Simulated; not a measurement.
# Si63 defect cell: relaxing the atoms and nudged elastic band, part 2 of 3

Aim: for Si63 defect cell, 3 runs in a chain (relaxing the atoms and nudged elastic band).

DFT r2SCAN, scalar-relativistic, plane waves, PAW. Earlier steps stand in the parts before.

### 3 Relaxing the atoms


input.yaml reads:

```yaml
crystal:
  lattice:
    - [10.862, 0.0, 0.0]
    - [0.0, 10.862, 0.0]
    - [0.0, 0.0, 10.862]
  atoms:
    - { symbol: Si, position: [0.000812424, -0.0006092251, 0.0044757341] }
    - { symbol: Si, position: [-0.0004641726, 0.0002018226, 0.5029137933] }
    - { symbol: Si, position: [-0.0016741528, 0.4989106303, 0.0003454304] }
    - { symbol: Si, position: [-0.0006073835, 0.4978037845, 0.4996227647] }
    - { symbol: Si, position: [0.4993392949, 0.0011111611, -0.0030653444] }
    - { symbol: Si, position: [0.4987107733, 0.002120035, 0.5034198693] }
    - { symbol: Si, position: [0.497217493, 0.5011873458, -0.0018055752] }
    - { symbol: Si, position: [-0.0015777079, 0.248394625, 0.249222044] }
    - { symbol: Si, position: [0.0018347263, 0.2513117681, 0.7501089012] }
    - { symbol: Si, position: [-0.0006689576, 0.7500060557, 0.2498049522] }
    - { symbol: Si, position: [0.0014602344, 0.7488370988, 0.7499885934] }
    - { symbol: Si, position: [0.4998139061, 0.249903686, 0.2504588799] }
    - { symbol: Si, position: [0.5003639479, 0.252457832, 0.7498400376] }
    - { symbol: Si, position: [0.5028752206, 0.7494368385, 0.249120362] }
    - { symbol: Si, position: [0.5001854874, 0.7506544623, 0.7504964323] }
    - { symbol: Si, position: [0.2523788683, 0.0020978512, 0.250910404] }
    - { symbol: Si, position: [0.2493807103, -0.0001852593, 0.7526024637] }
    - { symbol: Si, position: [0.2504073911, 0.4975864976, 0.2487303163] }
    - { symbol: Si, position: [0.2489366355, 0.5021215334, 0.7498026809] }
    - { symbol: Si, position: [0.7541614929, 0.0012090213, 0.2502298045] }
    - { symbol: Si, position: [0.7491977464, 0.0017900558, 0.749556783] }
    - { symbol: Si, position: [0.7484825567, 0.5010460923, 0.2500234917] }
    - { symbol: Si, position: [0.7521893956, 0.499864494, 0.7447345094] }
    - { symbol: Si, position: [0.2514534458, 0.2465425504, 0.0028332833] }
    - { symbol: Si, position: [0.2533536453, 0.249213715, 0.4978554559] }
    - { symbol: Si, position: [0.2474275934, 0.7516068028, -0.0003721565] }
    - { symbol: Si, position: [0.2488982509, 0.7495517958, 0.5038455435] }
    - { symbol: Si, position: [0.7506387762, 0.2513730933, 0.0014305056] }
    - { symbol: Si, position: [0.7518752, 0.2519542468, 0.4986918313] }
    - { symbol: Si, position: [0.7496037787, 0.7485992261, -0.0013094517] }
    - { symbol: Si, position: [0.7521018371, 0.7490761268, 0.4998542601] }
    - { symbol: Si, position: [0.1237243117, 0.1239073784, 0.126451368] }
    - { symbol: Si, position: [0.124179838, 0.124112281, 0.6259087786] }
    - { symbol: Si, position: [0.1259215381, 0.6264590731, 0.1253144254] }
    - { symbol: Si, position: [0.1217708693, 0.6261605533, 0.6259175644] }
    - { symbol: Si, position: [0.626874678, 0.123441413, 0.1296415165] }
    - { symbol: Si, position: [0.6227308302, 0.1263385256, 0.6250846165] }
    - { symbol: Si, position: [0.6241030517, 0.6265027294, 0.1244818079] }
    - { symbol: Si, position: [0.4956994627, 0.4978507117, 0.5008426774] }
    - { symbol: Si, position: [0.1291207248, 0.3722725848, 0.3749687989] }
    - { symbol: Si, position: [0.1276712089, 0.3761174191, 0.8743083763] }
    - { symbol: Si, position: [0.1223818366, 0.871720399, 0.3736228949] }
    - { symbol: Si, position: [0.1243216543, 0.8708587403, 0.8718814674] }
    - { symbol: Si, position: [0.6255591023, 0.37424693, 0.3736101444] }
    - { symbol: Si, position: [0.6242496425, 0.373503729, 0.8767078185] }
    - { symbol: Si, position: [0.6280196171, 0.87881811, 0.3763069377] }
    - { symbol: Si, position: [0.6263757183, 0.8776939707, 0.8782009737] }
    - { symbol: Si, position: [0.3776978547, 0.127232155, 0.3738314261] }
    - { symbol: Si, position: [0.3720545047, 0.1266150853, 0.874827228] }
    - { symbol: Si, position: [0.374897494, 0.623362326, 0.3726045821] }
    - { symbol: Si, position: [0.3775817835, 0.6258563819, 0.8730389751] }
    - { symbol: Si, position: [0.8757188743, 0.125562696, 0.3759608718] }
    - { symbol: Si, position: [0.8791120803, 0.1249361037, 0.8726438535] }
    - { symbol: Si, position: [0.8750672853, 0.6238098756, 0.3760100678] }
    - { symbol: Si, position: [0.8753876679, 0.6256380073, 0.8739558992] }
    - { symbol: Si, position: [0.3757616991, 0.3740604749, 0.1259524201] }
    - { symbol: Si, position: [0.3744457648, 0.3729406989, 0.6259179223] }
    - { symbol: Si, position: [0.3736998824, 0.8776585916, 0.1258156072] }
    - { symbol: Si, position: [0.375861177, 0.8751866043, 0.6248907163] }
    - { symbol: Si, position: [0.8706054175, 0.3772503601, 0.1235013589] }
    - { symbol: Si, position: [0.8767607473, 0.3738243223, 0.624736464] }
    - { symbol: Si, position: [0.8745872034, 0.8730878379, 0.1246838353] }
    - { symbol: Si, position: [0.8758770874, 0.8742373812, 0.6226724667] }
  symmetry: { detect: false }
scf:
  occupations: { method: fixed }
output:
  forces: true
  stress: false
  eigenvalues: true
kpoints:
  mp_grid: { grid: [2, 2, 2], shift: [0.5, 0.5, 0.5] }
hamiltonian:
  xc: r2scan
relax:
  f_tol: 0.012
  max_steps: 120
```

Launch:

```sh
dft run input.yaml --threads 8 --pin off --max-ram 18432MiB --backend cpu --events-out ev --progress --plain --runs-dir out
```

Standard output:

```text
Warning: RAYON_NUM_THREADS=8 ignored (pool sized by the plan → 8); use --threads N
Engine: dft, x86_64-unknown-linux-gnu
Pseudopotentials: kind: paw
Pseudopotential: Si, paw, valence charge 4, recommended cutoff 500 eV (meta_gga), Si.paw
Functional definition: r2SCAN
  parameter k0 = 0.174
  parameter k1 = 0.065
  parameter a1 = 4.9479
  exchange = r2scan_x(k0 = k0, k1 = k1, a1 = a1)
  correlation = r2scan_c
Crystal: 63 atoms, lattice volume = 1281.532 Å³
Basis set: ecut = 500 eV, 32531 PW (Γ), exchange–correlation on 320×320×320 points (64 copies of the dense FFT grid, shifted against one another)
Bands: 189, of which v1, the nominal top of the filled ones, is band 126 counted from 1 (125 counted from 0)
Symmetry: 1 space group operations
k-points: 4 of 8 (time reversal used)
Non-local potential: Si, projectors of the file, l = 0: 2, l = 1: 2, l = 2: 2
PAW form: soft (Blöchl's): semilocal exchange-correlation on the pseudo side does not see the compensation charge
PAW frozen core: Si, regenerated for the run's functional (the file was generated under x = pbe(κ = 0.804, μ = 0.2195149727645171), c = pbe(β = 0.06672455060314922))
PAW one-centre angular grid: Si, 302 points (default); XC on 160 Gauss nodes
Initial density: superposition of atomic densities (neutral atoms: chi_scale 0, normalization atom), corrected by the library's trained network
Initial wavefunctions: pseudopotential atomic-orbital guess
Functional: x = r2scan, c = r2scan; τ floored in thin density (d = 2e-4 eV/Å³)
SCF iter   1: F=—  HF=-40256.216132 eV  |F-HF|=—  |Δ(HF+E_count)|=         —  Δρ=3.49e-3  dr2=2.10e-1  dr2_τ=3.80e-1  ethr=1.77e-3  ⟨swp⟩=5.0  Hψ=2822  notcnv=0  defer=244
preconditioner: auto → Resta (q_TF=auto, 2.081 Å⁻¹)  ε∞=4.9  [insulator: Δε(μ)=0.498 eV  Ē_g=8.316 eV  n_scr=178 (ndim 8)  ℏωp=16.5 eV  f_vac=0.000  ε∞_Penn≈4.9]
SCF iter   2: F=—  HF=-40256.668946 eV  |F-HF|=—  |Δ(HF+E_count)|=   4.53e-1  Δρ=2.30e-3  dr2=6.70e-2  dr2_τ=1.94e-4  ethr=8.35e-5  ⟨swp⟩=2.0  Hψ=1293  notcnv=0  defer=244
SCF iter   3: F=—  HF=-40256.655524 eV  |F-HF|=—  |Δ(HF+E_count)|=   1.34e-2  Δρ=2.55e-4  dr2=3.83e-3  dr2_τ=7.23e-5  ethr=2.66e-5  ⟨swp⟩=3.8  Hψ=981  notcnv=0  defer=244
SCF iter   4: F=—  HF=-40256.655403 eV  |F-HF|=—  |Δ(HF+E_count)|=   1.21e-4  Δρ=9.97e-5  dr2=1.74e-4  dr2_τ=2.77e-6  ethr=1.52e-6  ⟨swp⟩=2.0  Hψ=785  notcnv=0  defer=244
SCF iter   5: F=—  HF=-40256.655489 eV  |F-HF|=—  |Δ(HF+E_count)|=   8.53e-5  Δρ=3.35e-5  dr2=2.66e-5  dr2_τ=1.66e-7  ethr=6.92e-8  ⟨swp⟩=2.0  Hψ=1175  notcnv=0  defer=232
SCF iter   6: F=-40256.655505 eV  HF=-40256.655504 eV  |F-HF|=5.76e-7  |Δ(HF+E_count)|=   1.57e-5  Δρ=8.85e-6  dr2=2.30e-6  dr2_τ=1.17e-8  ethr=1.43e-9  ⟨swp⟩=17.2  Hψ=6403  notcnv=0
SCF 1 converged in 6 iterations: F = -40256.655505 eV  dr2 = 2.30e-6
relax step   1: F+E_penalty+E_count = -40256.65550478 eV  Δ(F+E_penalty+E_count) = +0.000e0 eV  max|allowed force component| = 8.209e-1 eV/Å  Δτ_max = 0.0000 Å  (6 SCF iters, dr2 threshold 3.60e-6 eV, accepted)
[... 10 lines left out ...]
relax step   2: F+E_penalty+E_count = -40257.20213737 eV  Δ(F+E_penalty+E_count) = -5.466e-1 eV  max|allowed force component| = 2.512e-1 eV/Å  Δτ_max = 0.1446 Å  (5 SCF iters, dr2 threshold 4.21e-5 eV, accepted)
[... 7 lines left out ...]
relax step   3: F+E_penalty+E_count = -40257.24666714 eV  Δ(F+E_penalty+E_count) = -4.453e-2 eV  max|allowed force component| = 1.668e-2 eV/Å  Δτ_max = 0.0305 Å  (5 SCF iters, dr2 threshold 3.94e-6 eV, accepted)
[... 8 lines left out ...]
relax step   4: F+E_penalty+E_count = -40257.24687145 eV  Δ(F+E_penalty+E_count) = -2.043e-4 eV  max|allowed force component| = 1.854e-2 eV/Å  Δτ_max = 0.0225 Å  (6 SCF iters, accepted)
[... 7 lines left out ...]
relax step   5: F+E_penalty+E_count = -40257.24727149 eV  Δ(F+E_penalty+E_count) = -4.000e-4 eV  max|allowed force component| = 8.345e-3 eV/Å  Δτ_max = 0.0142 Å  (5 SCF iters, accepted)
iter 1 solved again at ethr=3.22e-11 eV; its pass at ethr=3.10e-3 eV (dr2=8.11e-8 eV) is discarded
SCF iter   1: F=—  HF=-40257.247271 eV  |F-HF|=—  |Δ(HF+E_count)|=         —  Δρ=1.98e-6  dr2=8.10e-8  dr2_τ=8.01e-10  ethr=3.22e-11  ⟨swp⟩=1.0  Hψ=2108  notcnv=0
SCF iter   2: F=-40257.247272 eV  HF=-40257.247271 eV  |F-HF|=1.77e-8  |Δ(HF+E_count)|=   1.42e-8  Δρ=1.24e-6  dr2=2.35e-8  dr2_τ=8.49e-11  ethr=3.22e-11  ⟨swp⟩=4.0  Hψ=1772  notcnv=0
SCF 6 converged in 2 iterations: F = -40257.247272 eV  dr2 = 2.35e-8
SCF converged after 2 iterations
Free energy (F): -40257.247272 eV
Harris-Foulkes:  -40257.247271 eV  (|F-HF|=1.77e-8)
Internal energy: -40257.247272 eV  (E = F + TS)
E sigma→0 (E₀):  -40257.247272 eV
Fermi energy:    5.973460 eV
--- Per-component energies (eV) ---
  E_band       = 184.244920
  E_kinetic    = 2535.600017
  E_local      = -1739.645611  (includes V_loc(G=0)·N_el)
  E_nonlocal   = 1575.064734
  E_hartree    = 486.564795
  E_xc         = -3239.998674
  E_vxc        = -3127.469757  (∫ρ·V_xc dr)
  E_paw        = -32727.096970  (= ΣΔE_a)
  E_vpaw       = -155.182419  (= ΣTr[D̂ρ^β])
  E_aug_tail   = 0.000269  (compensation charges beyond the density's cutoff)
  E_vtau       = 122.749833  (kinetic-family band-sum trace: ∫τ·v_τ [+ j·A + Jᵃ·Aᵃ] dr)
  E_ewald      = -7142.920554
  E_core_change = -4.815278  (= ΣΔE_core)
  E_smearing   = -0.000000  (= −TS)
  E_closure    = -0.000000  (closes the sum)
  Σ components = -40257.247272   (vs F -40257.247272, Δ=0.00e0)
--- Forces (eV/Å), atoms counted from 1 ---
  atom   1  Si     0.00754816     0.00760004     0.00761835
  atom   2  Si    -0.00324205    -0.00302402    -0.00296975
  atom   3  Si    -0.00287478    -0.00399271    -0.00315737
  atom   4  Si     0.00342592    -0.00303469    -0.00268061
  atom   5  Si    -0.00341835    -0.00374870    -0.00381337
  atom   6  Si    -0.00349709     0.00314617    -0.00148304
  atom   7  Si    -0.00239002    -0.00202719     0.00280409
  atom   8  Si     0.00798833    -0.00763159    -0.00708877
  atom   9  Si    -0.00339389     0.00324887     0.00369767
  atom  10  Si    -0.00332470     0.00341565     0.00386320
  atom  11  Si     0.00332315     0.00372868     0.00246557
  atom  12  Si    -0.00308383     0.00282006     0.00342238
  atom  13  Si    -0.00271375    -0.00345632     0.00175483
  atom  14  Si    -0.00311309     0.00114473    -0.00260885
  atom  15  Si     0.00658999    -0.00491461    -0.00522829
  atom  16  Si    -0.00780239     0.00716546    -0.00711148
  atom  17  Si     0.00343685    -0.00348598     0.00292028
  atom  18  Si     0.00338016    -0.00319478     0.00376082
  atom  19  Si    -0.00290917    -0.00297237     0.00239354
  atom  20  Si     0.00401250    -0.00317290     0.00369761
  atom  21  Si     0.00242020     0.00293495     0.00320508
  atom  22  Si     0.00223503    -0.00214924    -0.00318876
  atom  23  Si    -0.00630624     0.00380772    -0.00538574
  atom  24  Si    -0.00733420    -0.00788186     0.00735129
  atom  25  Si     0.00304249     0.00368472    -0.00330761
  atom  26  Si     0.00281275     0.00296693    -0.00343287
  atom  27  Si    -0.00254781     0.00252031    -0.00286654
  atom  28  Si     0.00469079     0.00347057    -0.00363463
  atom  29  Si     0.00322233    -0.00244254    -0.00239633
  atom  30  Si     0.00136620     0.00257160     0.00298409
  atom  31  Si    -0.00570103    -0.00497732     0.00458273
  atom  32  Si     0.00017745    -0.00005823    -0.00030790
  atom  33  Si    -0.00099818    -0.00061241    -0.00039683
  atom  34  Si     0.00072855     0.00023506     0.00002608
  atom  35  Si     0.00057722    -0.00034761     0.00027862
  atom  36  Si    -0.00107904    -0.00027370     0.00114101
  atom  37  Si    -0.00055981     0.00017773     0.00011396
  atom  38  Si     0.00018987    -0.00001853    -0.00010616
  atom  39  Si     0.00562133     0.00835530     0.00295337
  atom  40  Si     0.00483797     0.00449076     0.00385587
  atom  41  Si    -0.00520970     0.00354111    -0.00418182
  atom  42  Si    -0.00467718    -0.00367128     0.00370198
  atom  43  Si     0.00474897    -0.00413416    -0.00428196
  atom  44  Si     0.00702245    -0.00641984    -0.00658017
  atom  45  Si    -0.00740552    -0.00600755     0.00571426
  atom  46  Si    -0.00598922     0.00631249    -0.00574813
  atom  47  Si     0.00657633     0.00633656     0.00646662
  atom  48  Si     0.00318385     0.00498521     0.00332700
  atom  49  Si     0.00308000    -0.00511201    -0.00314858
  atom  50  Si    -0.00537943     0.00588761    -0.00545385
  atom  51  Si    -0.00626665    -0.00741506     0.00623001
  atom  52  Si    -0.00358697    -0.00553450     0.00401277
  atom  53  Si    -0.00390512     0.00508999    -0.00399434
  atom  54  Si     0.00692940    -0.00642097    -0.00653067
  atom  55  Si     0.00674299     0.00793567     0.00654111
  atom  56  Si     0.00262052     0.00267404     0.00540237
  atom  57  Si    -0.00686063    -0.00704517     0.00775715
  atom  58  Si     0.00272551    -0.00265658    -0.00525362
  atom  59  Si    -0.00598692     0.00663061    -0.00700705
  atom  60  Si    -0.00335066     0.00409474    -0.00571988
  atom  61  Si     0.00582663    -0.00617663    -0.00751804
  atom  62  Si    -0.00309018    -0.00288458     0.00561744
  atom  63  Si     0.00690345     0.00591965     0.00691977
  max |Σ_I F_I| component: 1.02e-5 eV/Å
--- Band table (eV) ---
  k-point 0: bands = ["-6.2740", "-5.7316", "-5.7316", "-5.6612", "-5.1979", "-5.1979", "-5.1059", "-4.7131", "-4.6256", "-4.6256", "-4.5486", "-4.1969", "-4.1968", "-4.1800", "-4.1622", "-4.1622", "-4.0916", "-3.9638", "-3.9638", "-3.7283", "-3.4360", "-3.4360", "-3.2644", "-3.0467", "-3.0466", "-3.0145", "-2.8784", "-2.8783", "-2.8686", "-2.8263", "-2.8263", "-2.1499", "-1.2318", "-1.2295", "-1.2294", "-1.1985", "-1.1984", "-1.1830", "-1.0866", "-1.0865", "-1.0497", "-0.9874", "-0.9873", "-0.8872", "-0.8872", "-0.8564", "-0.4170", "-0.1053", "-0.0805", "-0.0709", "-0.0708", "0.0124", "0.0124", "0.5898", "0.8882", "0.8883", "1.1588", "1.2401", "1.2401", "1.7182", "1.7629", "1.7629", "1.7922", "1.8098", "1.8099", "1.8836", "1.9356", "1.9359", "2.1628", "2.4197", "2.4197", "2.4846", "2.5514", "2.5548", "2.5548", "2.5970", "2.6171", "2.6172", "2.7401", "2.7404", "2.9058", "2.9058", "2.9207", "2.9746", "2.9747", "3.0227", "3.1626", "3.1691", "3.2185", "3.2186", "3.3676", "3.3677", "3.4353", "3.6016", "3.6016", "3.6608", "3.6610", "3.6679", "3.7678", "3.7679", "3.7680", "3.9811", "3.9812", "3.9850", "3.9997", "4.0000", "4.0175", "4.0371", "4.1824", "4.1825", "4.3194", "4.3459", "4.4927", "4.4928", "4.6155", "4.7068", "4.7069", "4.7743", "4.7744", "4.7924", "5.0140", "5.0140", "5.1893", "5.5386", "5.5387", "5.9735", "6.5323", "6.5331", "7.1404", "7.1406", "7.2005", "7.6203", "7.6347", "7.6349", "8.0462", "8.1379", "8.1381", "8.1686", "8.2510", "8.2511", "8.2974", "8.4047", "8.4048", "8.4405", "8.5232", "8.5236", "8.6567", "8.6664", "8.6687", "8.6689", "8.7259", "8.7262", "8.7742", "8.8870", "9.0822", "9.0824", "9.1223", "9.1542", "9.1543", "9.1840", "9.1936", "9.1937", "9.2396", "9.2399", "9.3095", "9.3366", "9.3368", "9.5730", "9.7414", "9.7415", "9.8429", "9.8430", "9.8430", "9.8680", "9.8680", "9.8837", "9.9154", "9.9154", "9.9320", "10.0507", "10.0508", "10.1163", "10.1242", "10.1244", "10.2136", "10.2136", "10.2458", "10.3886", "10.5223"]
[... 3 lines left out ...]
--- Relaxed structure (5 steps of the walk, 5 accepted, 0 SCFs on fresh bases) ---
  F+E_penalty+E_count = -40257.24727149 eV   max|allowed force component| = 8.345e-3 eV/Å
  atoms:
    - { symbol: Si, position: [6.778587756434819e-5, -8.309342932836364e-5, -4.247628044070822e-5] }
    - { symbol: Si, position: [-0.0009371784798357576, -0.001084505795988839, 0.5000448620590926] }
    - { symbol: Si, position: [-0.0009631457278111309, 0.5000158857338309, -0.0010509512259831366] }
    - { symbol: Si, position: [-0.0003142159849885588, 0.5002105579531549, 0.500247443528193] }
    - { symbol: Si, position: [0.5001778377874739, -0.0010950584767504682, -0.0010566474982667677] }
    - { symbol: Si, position: [0.5003904434555194, -0.0004772953505520148, 0.5002474190822706] }
    - { symbol: Si, position: [0.5003866846661423, 0.5002322059758422, -0.0004530843288981922] }
    - { symbol: Si, position: [6.171366185490348e-5, 0.2501245282724711, 0.2501586604936984] }
    - { symbol: Si, position: [-0.0009306532948100219, 0.2511378253906678, 0.7500683121323716] }
    - { symbol: Si, position: [-0.0009588022715139973, 0.7500246947598743, 0.25116915974060294] }
    - { symbol: Si, position: [-0.00031390816996551926, 0.7498222701223253, 0.7498726960110534] }
    - { symbol: Si, position: [0.5001732336136703, 0.2511472554160694, 0.25116249582510763] }
    - { symbol: Si, position: [0.5003875307824802, 0.25052660914742647, 0.7498716945790637] }
    - { symbol: Si, position: [0.5003900545853734, 0.7498225250791618, 0.25056564200651354] }
    - { symbol: Si, position: [0.5077229953448184, 0.7424396485493022, 0.7424434641976861] }
    - { symbol: Si, position: [0.2502928782257426, -8.234318785237201e-5, 0.2501588187487444] }
    - { symbol: Si, position: [0.25128976293028393, -0.001078193789652767, 0.750077987548898] }
    - { symbol: Si, position: [0.25128680948708076, 0.5000162931487656, 0.25116145331306056] }
    - { symbol: Si, position: [0.250648470346104, 0.5002323213477826, 0.7498688293553191] }
    - { symbol: Si, position: [0.7501705740131568, -0.0011049983211447575, 0.2511651833967956] }
    - { symbol: Si, position: [0.7499815225383816, -0.0004672652550943391, 0.7498582531242463] }
    - { symbol: Si, position: [0.7499622904377078, 0.5002173804988578, 0.2505716573494219] }
    - { symbol: Si, position: [0.7425849065907678, 0.5076652981210026, 0.7423878110312929] }
    - { symbol: Si, position: [0.2502888613632998, 0.2501392355092214, -4.181077654987922e-5] }
    - { symbol: Si, position: [0.2512955397918281, 0.2511192131899227, 0.5000447580775806] }
    - { symbol: Si, position: [0.25129284960058074, 0.7500346637040279, -0.0010373218745231756] }
    - { symbol: Si, position: [0.25064568992466235, 0.7498302333279885, 0.5002509551072082] }
    - { symbol: Si, position: [0.750172229697553, 0.25114992464586533, -0.001067016517557141] }
    - { symbol: Si, position: [0.7499728118954828, 0.25050783036228946, 0.5002562466899317] }
    - { symbol: Si, position: [0.7499784196428818, 0.7498115602298343, -0.0004543157053435449] }
    - { symbol: Si, position: [0.7425947878295884, 0.7424041093139467, 0.5077168331327153] }
    - { symbol: Si, position: [0.12517936647665573, 0.12502505738382622, 0.12505939617784864] }
    - { symbol: Si, position: [0.12518276336221124, 0.12502597676329852, 0.6250609696578191] }
    - { symbol: Si, position: [0.12515585119685935, 0.6250207792488155, 0.12505742582575285] }
    - { symbol: Si, position: [0.12515938754001843, 0.6250260015306837, 0.6250526955387659] }
    - { symbol: Si, position: [0.625183280037533, 0.12502829670179255, 0.12504395006991573] }
    - { symbol: Si, position: [0.6251776190467403, 0.12502081828140468, 0.6250608320332453] }
    - { symbol: Si, position: [0.6251789945168991, 0.625022620310092, 0.1250594135194695] }
    - { symbol: Si, position: [0.5077177063086808, 0.5075718225143486, 0.5076895023593905] }
    - { symbol: Si, position: [0.12531550276801953, 0.37535877516259575, 0.3754006352864026] }
    - { symbol: Si, position: [0.12503663887637984, 0.37538054525716635, 0.87472314052246] }
    - { symbol: Si, position: [0.12503098917410585, 0.8746753411133926, 0.37539392767191854] }
    - { symbol: Si, position: [0.12531564431196707, 0.8746761602053698, 0.8747209582306429] }
    - { symbol: Si, position: [0.6249615794669656, 0.3783459603519599, 0.3784047461313391] }
    - { symbol: Si, position: [0.6254003239229363, 0.3783812132946016, 0.8717064625235385] }
    - { symbol: Si, position: [0.6253898701046146, 0.8716737891976764, 0.3784034129281079] }
    - { symbol: Si, position: [0.6249740447002764, 0.871688435428805, 0.8717146031477302] }
    - { symbol: Si, position: [0.3755473024610661, 0.12515171380444595, 0.375403322101789] }
    - { symbol: Si, position: [0.3755416422414261, 0.12489903226418261, 0.8747122200286053] }
    - { symbol: Si, position: [0.3784862504373708, 0.6248289588012217, 0.3783855969329388] }
    - { symbol: Si, position: [0.37848625511497935, 0.6252303131579143, 0.8717369114649365] }
    - { symbol: Si, position: [0.8748137245000548, 0.12488703288890098, 0.37539878408130295] }
    - { symbol: Si, position: [0.8748265431368074, 0.12515858069816535, 0.8747116410547865] }
    - { symbol: Si, position: [0.8718404888284818, 0.6252137825197416, 0.37839764010682897] }
    - { symbol: Si, position: [0.8718457945007059, 0.6248100822230752, 0.8717172253987028] }
    - { symbol: Si, position: [0.3755459849877905, 0.37539581582161147, 0.12517779634894047] }
    - { symbol: Si, position: [0.3784667652902752, 0.37832578352183593, 0.6248844998533706] }
    - { symbol: Si, position: [0.37555043976520164, 0.8746623907597828, 0.12493737206598333] }
    - { symbol: Si, position: [0.3784720280154266, 0.8717176710424324, 0.6252401849446748] }
    - { symbol: Si, position: [0.874804896585064, 0.37537149856212493, 0.12494095274080774] }
    - { symbol: Si, position: [0.8718650208617255, 0.37833496841886877, 0.6252523350002515] }
    - { symbol: Si, position: [0.8748098714182532, 0.8746591059497847, 0.12517468669407056] }
    - { symbol: Si, position: [0.8718677156834367, 0.8717115749268163, 0.6248702079343601] }
```

Run time: 2.3 min. Hardware: 8 threads of Intel Xeon Platinum 8488C (Sapphire Rapids), shared host; peak memory 6.8 GiB.

Step by step:

```csv
step,E - E(step 1) (eV/cell),largest force component (eV/Å)
1,0.0000,0.8209
2,-0.5466,0.2512
3,-0.5912,0.0167
4,-0.5914,0.0185
5,-0.5918,0.0083
```

Step 1 is the start.

[end of part 2 of 3]
